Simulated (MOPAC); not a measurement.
**PM6-DH+ run of C3H7BO2 (SMILES CBOC(C)=O)**

Aim: the vertical ionisation energy of C3H7BO2 at PM6-DH+, from 2 runs. 

Program for the calculation: MOPAC 23.2.5.

11 further runs of the same task are left out: 3 that didn't finish, 8 set aside as unsound or not needed.

## 1. Starting point

The species is C3H7BO2 (13 atoms), meant as a singlet with charge 0. SMILES: `CBOC(C)=O`. Geometry: optimised at PM6-DH+. This is one conformer, not always the lowest.

Bond lengths: C1–B2 1.565 Å, B2–O3 1.405 Å, O3–C4 1.385 Å, C4–C5 1.489 Å, C4–O6 1.204 Å, C1–H7 1.091 Å, C1–H8 1.093 Å, C1–H9 1.093 Å, B2–H10 1.181 Å, C5–H11 1.101 Å, C5–H12 1.102 Å, C5–H13 1.102 Å. Some angles: C1–B2–O3 112.1°, B2–O3–C4 122.9°, O3–C4–C5 109.1°, O3–C4–O6 121.9°, C5–C4–O6 128.9°, C1–B2–H10 126.8°, O3–B2–H10 121.1°, B2–C1–H7 112.7°, B2–C1–H8 109.0°, B2–C1–H9 109.0°.

## 2. The harmonic vibrations at PM6-DH+

job.mop reads:

```
PM6-DH+ THERMO(298,398,100) FORCE SINGLET THREADS=1 AUX(PRECISION=6)


C -2.010125 1 -1.331182 1 0.243062 1
B -1.241244 1 -0.136423 1 -0.413709 1
O 0.097083 1 -0.074345 1 0.008521 1
C 0.981159 1 0.894945 1 -0.433909 1
C 2.304235 1 0.680547 1 0.214202 1
O 0.652794 1 1.744686 1 -1.220431 1
H -1.383444 1 -1.913327 1 0.920014 1
H -2.866244 1 -0.941272 1 0.798835 1
H -2.386615 1 -1.987936 1 -0.544908 1
H -1.677750 1 0.651474 1 -1.178015 1
H 3.070328 1 1.344899 1 -0.213755 1
H 2.646288 1 -0.361252 1 0.103005 1
H 2.252386 1 0.873457 1 1.298201 1
```

Command:

```
$ mopac job.mop
```

job.out:

```text
MOPAC v23.2.5
PM6-DH+ CALCULATION RESULTS
[...]
           Empirical Formula: C3 H7 O2 B  =    13 atoms
      MOLECULAR POINT GROUP   :   C1
[...]
 DIPOLE           X         Y         Z       TOTAL
 POINT-CHG.    -0.865     1.597    -0.044     1.817
 HYBRID        -0.353     0.394    -0.008     0.529
 SUM           -1.218     1.991    -0.052     2.335
          GRADIENT NORM =   0.01659
[...]
          ZERO POINT ENERGY      58.135 KCAL/MOL
[...]
 FREQUENCY            44.38         C  5 -- H 13         +25.3% (999.0%)      1.6%
[...]
 FREQUENCY            47.65         C  5 -- H 11         +18.1% (726.7%)      0.9%
[...]
 FREQUENCY          2699.96         C  1 -- H  7         +61.0% ( 80.5%)     99.3%
[...]
 FREQUENCY          2775.55         C  1 -- H  7         +36.7% ( 58.4%)     97.2%
[...]
 FREQUENCY          2782.06         C  5 -- H 12         +33.3% ( 55.5%)     95.5%
[...]
 FREQUENCY          2910.57         B  2 -- H 10         +97.3% ( 99.9%)    100.0%
[...]
   TEMP. (K)   PARTITION FUNCTION   H.O.F.    ENTHALPY  HEAT CAPACITY ENTROPY
                                   KCAL/MOL   CAL/MOLE    CAL/K/MOL  CAL/K/MOL
 298.00  VIB.     0.6276D+03                  3406.5536    20.5323    24.2327
         ROT.     0.1607D+06                   888.2803     2.9808    26.8023
         INT.     0.1009D+09                  4294.8339    23.5131    51.0350
         TRA.     0.7696D+27                  1480.4672     4.9680    39.2626
         TOT.                     -123.836    5775.3011    28.4811    90.2976
 298.00  VIB.     0.6276D+03                  3406.5536    20.5323    24.2327
         ROT.     0.1607D+06                   888.2803     2.9808    26.8023
[...]
           FORCE CONSTANT IN CARTESIAN COORDINATES (Millidynes/A)
    ATOM   CHEMICAL       X               Y               Z
   NUMBER   SYMBOL  FORCE CONSTANT  FORCE CONSTANT  FORCE CONSTANT
      1       C        6.735601        6.195114        5.775413
      2       B        7.788194        7.559686        1.872091
      3       O        6.331561        5.353192        0.543247
      4       C       10.130357       12.928768        2.904129
      5       C        6.689332        7.429330        5.957627
      6       O        7.198596        7.823381        0.338641
      7       H        1.103489        3.589935        0.537413
      8       H        0.894246        1.365491        2.844649
      9       H        0.891472        1.341562        2.868625
     10       H        1.966591        3.206730        0.241709
[...]
 * JOB ENDED NORMALLY *
[...]
```

Run time: 0.14 s. Hardware: 1 thread of Intel Xeon 6975P-C (Granite Rapids), shared host.

## 3. The doublet cation: a single-point energy at PM6-DH+

input.mop reads:

```
UHF DISP DOUBLET CHARGE=1 1SCF PM6-DH+ AUX(PRECISION=6) T=10M THREADS=1
C3H7BO2

C     -2.010125 +1    -1.331182 +1     0.243062 +1
B     -1.241244 +1    -0.136423 +1    -0.413709 +1
O      0.097083 +1    -0.074345 +1     0.008521 +1
C      0.981159 +1     0.894945 +1    -0.433909 +1
C      2.304235 +1     0.680547 +1     0.214202 +1
O      0.652794 +1     1.744686 +1    -1.220431 +1
H     -1.383444 +1    -1.913327 +1     0.920014 +1
H     -2.866244 +1    -0.941272 +1     0.798835 +1
H     -2.386615 +1    -1.987936 +1    -0.544908 +1
H     -1.677750 +1     0.651474 +1    -1.178015 +1
H      3.070328 +1     1.344899 +1    -0.213755 +1
H      2.646288 +1    -0.361252 +1     0.103005 +1
H      2.252386 +1     0.873457 +1     1.298201 +1
```

Command:

```
$ mopac input.mop
```

input.out, cut to the lines that bear on the results:

```text
MOPAC v23.2.5
PM6-DH+ CALCULATION RESULTS
[...]
           Empirical Formula: C3 H7 O2 B  =    13 atoms
      MOLECULAR POINT GROUP   :   C1
[...]
     SCF FIELD WAS ACHIEVED
[...]
                              SUM =        118.97787 KCAL/MOL = FINAL HEAT OF FORMATION
          TOTAL ENERGY            =      -1092.03034 EV
          ELECTRONIC ENERGY       =      -3866.10974 EV
          CORE-CORE REPULSION     =       2774.07940 EV
          COSMO AREA              =        133.16 SQUARE ANGSTROMS
          COSMO VOLUME            =        116.36 CUBIC ANGSTROMS
          IONIZATION POTENTIAL    =         15.854654 EV
          ALPHA SOMO LUMO (EV)    =        -16.005 -6.370
          BETA  SOMO LUMO (EV)    =        -15.855 -9.920
          NO. OF ALPHA ELECTRONS  =         17
          NO. OF BETA  ELECTRONS  =         16
          MOLECULAR WEIGHT        =         85.8971         POINT GROUP:  C1
[...]
                             CARTESIAN COORDINATES
   1    C       -2.010125000    -1.331182000     0.243062000
[...]
              NET ATOMIC CHARGES AND DIPOLE CONTRIBUTIONS
  ATOM NO.   TYPE          CHARGE      No. of ELECS.   s-Pop       p-Pop
    1          C          -0.593947        4.5939     1.09970     3.49425
    2          B           0.342261        2.6577     1.07353     1.58421
    3          O          -0.295190        6.2952     1.79890     4.49629
    4          C           0.501217        3.4988     1.13679     2.36199
    5          C          -0.493726        4.4937     1.10240     3.39132
    6          O           0.134553        5.8654     1.87793     3.98751
    7          H           0.190206        0.8098     0.80979
    8          H           0.210243        0.7898     0.78976
    9          H           0.210244        0.7898     0.78976
   10          H           0.062190        0.9378     0.93781
   11          H           0.229368        0.7706     0.77063
   12          H           0.251865        0.7481     0.74813
[...]
 DIPOLE           X         Y         Z       TOTAL
 POINT-CHG.     2.345     1.488    -0.277     2.791
 HYBRID        -0.079    -0.085     0.041     0.123
 SUM            2.266     1.403    -0.237     2.676
[...]
                    (S**2)  =    0.790918
[...]
 * JOB ENDED NORMALLY *
[...]
```

It took 0.06 s on 1 thread of Intel Xeon 6975P-C (Granite Rapids), shared host.

## 4. Summary of results

At PM6-DH+:

| quantity | value |
| --- | --- |
| run 2, PM6-DH+: heat of formation | -123.8 kcal/mol |
| run 2, PM6-DH+: lowest harmonic wavenumber | 44 cm⁻¹ |
| run 2, PM6-DH+: highest harmonic wavenumber | 2911 cm⁻¹ |
| run 2, PM6-DH+: zero-point energy | 243.2 kJ/mol |
| doublet cation: total energy | -40.13137 Eh |
| doublet cation: HOMO energy (over α and β) | -15.86 eV |
| doublet cation: LUMO energy (over α and β) | -9.92 eV |
| doublet cation: dispersion energy | -3.07 kJ/mol |
| doublet cation: heat of formation | 119.0 kcal/mol |
| doublet cation: ⟨S²⟩ | 0.791 |
| vertical ionisation energy (to the doublet cation) | 10.529 eV |

In words: The vertical ionisation energy comes to 10.53 eV (1016 kJ/mol). All 33 modes (run 2, PM6-DH+) are real, so the shape is a minimum at this level.
